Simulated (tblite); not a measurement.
# GFN2-xTB run of C3H4S (SMILES CC#CS)

Aim: the electronic atomisation energy of C3H4S at GFN2-xTB, from 4 runs. 

The results are computed with tblite 0.8.0.

13 further runs of the same task are left out: 13 set aside as unsound or not needed.

## Step 1: The molecule

C3H4S has 8 atoms, charge 0, and is taken as a singlet. As SMILES, `CC#CS`. The shape was relaxed beforehand at GFN2-xTB.

Bond lengths: C1–C2 1.445 Å, C2–C3 1.202 Å, C3–S4 1.698 Å, C1–H5 1.089 Å, C1–H6 1.090 Å, C1–H7 1.090 Å, S4–H8 1.337 Å. Angles: C1–C2–C3 177.4°, C2–C3–S4 175.1°, C2–C1–H5 109.4°, C2–C1–H6 110.3°, C2–C1–H7 110.0°, C3–S4–H8 95.1°, H5–C1–H6 109.0°, H5–C1–H7 108.9°, H6–C1–H7 109.1°.

## Step 2: Vibrational wavenumbers at GFN2-xTB

geom.xyz reads:

```xyz
8

C      0.110509     1.395330    -0.496311
C      0.163741     0.054797     0.041338
C      0.158037    -1.068046     0.469432
S      0.283297    -2.629778     1.124159
H      1.122277     1.787582    -0.593196
H     -0.460971     2.046293     0.165235
H     -0.359263     1.384935    -1.479541
H     -0.925529    -3.028012     0.713083
```

calc.py reads:

```python
import json
import numpy as np
from tblite.interface import Calculator
from tblite.interface import symbols_to_numbers
from ase.data import atomic_masses

symbols = list(map(str, np.loadtxt("geom.xyz", skiprows=2, usecols=0, dtype=str, ndmin=1)))
numbers = np.array(symbols_to_numbers(symbols))
positions = np.loadtxt("geom.xyz", skiprows=2, usecols=(1, 2, 3), ndmin=2) / 0.52917721

calculator = Calculator("GFN2-xTB", numbers, positions, charge=0, uhf=0)
calculator.set("verbosity", 0)
calculator.set("accuracy", 0.01)
result = calculator.singlepoint()
h = 0.005  # bohr
n = positions.size
H, D = np.zeros((n, n)), np.zeros((n, 3))
for a in range(n):
    g, d = [], []
    for sign in (1, -1):
        x = positions.ravel().copy()
        x[a] += sign * h
        calculator.update(x.reshape(-1, 3))
        y = calculator.singlepoint()
        g.append(y.get('gradient').ravel())
        d.append(y.get('dipole'))
    H[a], D[a] = (g[0] - g[1]) / (2 * h), (d[0] - d[1]) / (2 * h)
mass = np.repeat(atomic_masses[numbers], 3)
H = (H + H.T) / 2 / np.sqrt(np.outer(mass, mass))
# project out translations and rotations
com = positions - atomic_masses[numbers] @ positions / atomic_masses[numbers].sum()
T = [np.tile(v, len(numbers)) for v in np.eye(3)] + [np.cross(com, v).ravel() for v in np.eye(3)]
U, sv, _ = np.linalg.svd((np.array(T) * np.sqrt(mass)).T)
Q = U[:, (sv > 1e-3 * sv.max()).sum():]
w, V = np.linalg.eigh(Q.T @ H @ Q)
freq = np.sign(w) * np.sqrt(np.abs(w)) * 5140.487
inten = (((Q @ V).T / np.sqrt(mass)) @ D) ** 2
inten = inten.sum(axis=1) * 974.88
print(f"E = {result.get('energy'):.8f} Eh, max gradient {np.abs(result.get('gradient')).max():.2e} Eh/bohr")
print("mode   frequency/cm^-1   IR/(km/mol)")
for i, (v, s) in enumerate(zip(freq, inten), 1):
    print(f"{i:4d} {v:14.2f} {s:14.3f}")
zpe = freq[freq > 0].sum() / 2 / 219474.63
print(f"imaginary modes: {(freq < -10).sum()}, zero-point energy {zpe:.6f} Eh = {zpe * 627.5095:.4f} kcal/mol")
out = {k: np.asarray(result.get(k)).tolist() for k in ("energy", "gradient", "charges", "dipole", "orbital-energies", "orbital-occupations")}
out.update(symbols=symbols, positions=(positions * 0.529177210903).tolist(), frequencies=freq.tolist(), intensities=inten.tolist(), zpe=zpe)
json.dump(out, open("results.json", "w"))
```

Run with:

```console
$ python calc.py
```

Log:

```text
E = -11.63142328 Eh, max gradient 2.94e-05 Eh/bohr
mode   frequency/cm^-1   IR/(km/mol)
   1          15.89         30.817
   2         180.99          3.213
   3         194.37          1.659
   4         246.93          0.003
   5         278.95          0.192
   6         578.54          0.155
   7         865.24         11.094
   8        1018.90          7.957
   9        1026.75          7.741
  10        1107.55         34.178
  11        1385.76          1.576
  12        1449.87          6.648
  13        1452.31          6.094
  14        2340.16         54.205
  15        2375.16         91.159
  16        2998.82         22.815
  17        3004.32         20.262
  18        3011.41         19.009
imaginary modes: 0, zero-point energy 0.053610 Eh = 33.6406 kcal/mol
```

Wall time 0.55 s (1 thread of Intel Xeon at 2.70GHz, shared host).

## Step 3: The C atom: a single-point energy at GFN2-xTB

geom.xyz reads:

```xyz
1
start geometry
C      0.000000     0.000000     0.000000
```

script.py reads:

```python
# GFN2-xTB single point
import json
import numpy as np
from tblite.interface import Calculator
from tblite.interface import symbols_to_numbers

symbols = list(map(str, np.loadtxt("geom.xyz", skiprows=2, usecols=0, dtype=str, ndmin=1)))
numbers = np.array(symbols_to_numbers(symbols))
positions = np.loadtxt("geom.xyz", skiprows=2, usecols=(1, 2, 3), ndmin=2) / 0.5291772

calculator = Calculator("GFN2-xTB", numbers, positions, charge=0, uhf=2)
calculator.set("verbosity", 0)
calculator.set("accuracy", 0.1)
calculator.add("spin-polarization", 1.0)
sp = calculator.singlepoint()

print(f"Energy: {sp.get('energy') * 2625.4996:.8f} kJ/mol")
eps = np.atleast_2d(sp.get("orbital-energies")) * 27.211386
occ = np.atleast_2d(sp.get("orbital-occupations"))
filled = occ.sum(axis=0) if eps.shape[0] == 1 else occ[0]
homo = np.nonzero(filled > 0.5)[0].max()
print("  MO   occupation   energy/eV")
for i in range(max(0, homo - 4), min(eps.shape[1], homo + 5)):
    print(f"{i + 1:4d} {filled[i]:10.4f} {eps[0, i]:12.4f}")
mu = sp.get("dipole") * 2.541746
print(f"|mu|: {np.linalg.norm(mu):.4f} D, components " + " ".join(f"{c:.4f}" for c in mu))
q = sp.get("charges")
print("Charges:", " ".join(f"{s}{i + 1}={c:+.4f}" for i, (s, c) in enumerate(zip(symbols, q))))
out = {k: np.asarray(sp.get(k)).tolist() for k in ("energy", "gradient", "charges", "dipole", "orbital-energies", "orbital-occupations")}
out.update(symbols=symbols, positions=(positions * 0.529177210903).tolist())
json.dump(out, open("results.json", "w"))
```

Run the same way, it converges to -1.83865 Eh (log not shown).

## Step 4: The H atom: a single-point energy at GFN2-xTB

start.xyz reads:

```xyz
1

H      0.000000     0.000000     0.000000
```

job.py reads:

```python
import json
import numpy as np
from ase.io import read
from tblite.ase import TBLite
from ase.units import kJ, mol as mol_
from ase.units import Debye

system = read("start.xyz")
start = system.get_positions()

system.calc = TBLite(
    method="GFN2-xTB",
    multiplicity=2,
    accuracy=0.1,
    spin_polarization=1.0,
)
print(f"E: {system.get_potential_energy() / (kJ / mol_):.6f} kJ/mol")
print(f"Dipole: {np.linalg.norm(system.get_dipole_moment()) / Debye:.4f} D")
print("Charges:", np.round(system.get_charges(), 4))
json.dump(dict(energy=system.get_potential_energy(), forces=system.get_forces().tolist(), dipole=system.get_dipole_moment().tolist(), charges=system.get_charges().tolist(),
               symbols=system.get_chemical_symbols(), start=start.tolist(), final=system.positions.tolist()), open("results.json", "w"))
```

Run with:

```console
$ python job.py
```

Log:

```text
------------------------------------------------------------
  cycle        total energy    energy error   density error
------------------------------------------------------------
      1    -0.4292952639310  -4.2929526E-01   2.2360680E-01
      2    -0.4292952639310   0.0000000E+00   1.3416408E-01
      3    -0.4292952639310   0.0000000E+00   8.0490398E-06
      4    -0.4292952639310   0.0000000E+00   6.2559861E-15
------------------------------------------------------------

 total:                                   0.001 sec
E: -1127.114560 kJ/mol
Dipole: 0.0000 D
Charges: [0.]
```

Wall time 0.85 s (1 thread of Intel Xeon at 2.70GHz, shared host).

## Step 5: The S atom: a single-point energy at GFN2-xTB

xtb_job.py reads:

```python
import json
import numpy as np
from tblite.interface import Calculator

symbols = ["S"]
numbers = np.array([16])
positions = np.array([  # bohr
    [0.000000, 0.000000, 0.000000],
])

calc = Calculator("GFN2-xTB", numbers, positions, charge=0, uhf=2)
calc.set("accuracy", 0.1)
calc.add("spin-polarization", 1.0)
wfn = calc.singlepoint()

print(f"Total energy: {wfn.get('energy') * 2625.4996:.8f} kJ/mol")
eps = np.atleast_2d(wfn.get("orbital-energies")) * 27.211386
occ = np.atleast_2d(wfn.get("orbital-occupations"))
filled = occ.sum(axis=0) if eps.shape[0] == 1 else occ[0]
homo = np.nonzero(filled > 0.5)[0].max()
print("  MO   occupation   energy/eV")
for i in range(max(0, homo - 4), min(eps.shape[1], homo + 5)):
    print(f"{i + 1:4d} {filled[i]:10.4f} {eps[0, i]:12.4f}")
mu = wfn.get("dipole") * 2.541746
print(f"dipole: {np.linalg.norm(mu):.4f} D, components " + " ".join(f"{c:.4f}" for c in mu))
q = wfn.get("charges")
print("Charges:", " ".join(f"{s}{i + 1}={c:+.4f}" for i, (s, c) in enumerate(zip(symbols, q))))
out = {k: np.asarray(wfn.get(k)).tolist() for k in ("energy", "gradient", "charges", "dipole", "orbital-energies", "orbital-occupations")}
out.update(symbols=symbols, positions=(positions * 0.529177210903).tolist())
json.dump(out, open("results.json", "w"))
```

Run with:

```console
$ python xtb_job.py
```

Log:

```text
------------------------------------------------------------
  cycle        total energy    energy error   density error
------------------------------------------------------------
      1     -3.177456870402  -3.1774569E+00   4.0824829E-01
      2     -3.177456870402   0.0000000E+00   2.4494897E-01
      3     -3.177456870402   0.0000000E+00   1.4695469E-05
      4     -3.177456870402   0.0000000E+00   4.5687263E-14
------------------------------------------------------------

 total:                                   0.001 sec
Total energy: -8342.41174226 kJ/mol
  MO   occupation   energy/eV
   1     1.0000     -20.9555
   2     1.0000     -12.2212
   3     1.0000     -12.2212
   4     1.0000     -12.2212
   5     0.0000      -1.0829
   6     0.0000      -1.0829
   7     0.0000      -1.0829
   8     0.0000      -1.0829
dipole: 0.0000 D, components 0.0000 0.0000 0.0000
Charges: S1=-0.0000
```

It took 0.16 s on 1 thread of Intel Xeon at 2.70GHz, shared host.

## Step 6: What came out

At GFN2-xTB:

```
                                     quantity         value
                       molecule: total energy  -11.63142 Eh
                      molecule: dipole moment        2.11 D
                        molecule: HOMO energy      -9.96 eV
                        molecule: LUMO energy      -5.64 eV
                      molecule: HOMO–LUMO gap       4.33 eV
           molecule: largest force on an atom    0.002 eV/Å
         molecule: lowest harmonic wavenumber       16 cm⁻¹
        molecule: highest harmonic wavenumber     3011 cm⁻¹
                  molecule: zero-point energy  140.8 kJ/mol
                         C atom: total energy   -1.83865 Eh
                        C atom: dipole moment        0.00 D
C atom: HOMO energy (as the program lists it)     -14.11 eV
             C atom: largest force on an atom    0.000 eV/Å
                         H atom: total energy   -0.42930 Eh
                        H atom: dipole moment        0.00 D
             H atom: largest force on an atom    0.000 eV/Å
                         S atom: total energy   -3.17746 Eh
                        S atom: dipole moment        0.00 D
S atom: HOMO energy (as the program lists it)     -12.22 eV
S atom: LUMO energy (as the program lists it)      -1.08 eV
             S atom: largest force on an atom    0.000 eV/Å
                electronic atomisation energy     33.221 eV
```

**Reading.** Taking the molecule apart into free atoms costs 33.22 eV (3205 kJ/mol), before zero-point energy and without spin-orbit coupling. Tight-binding and semi-empirical models aren't fitted to free atoms, so this value can be far from the true one. All 18 modes (molecule) are real, though the softest (16 cm⁻¹) is within numerical noise.
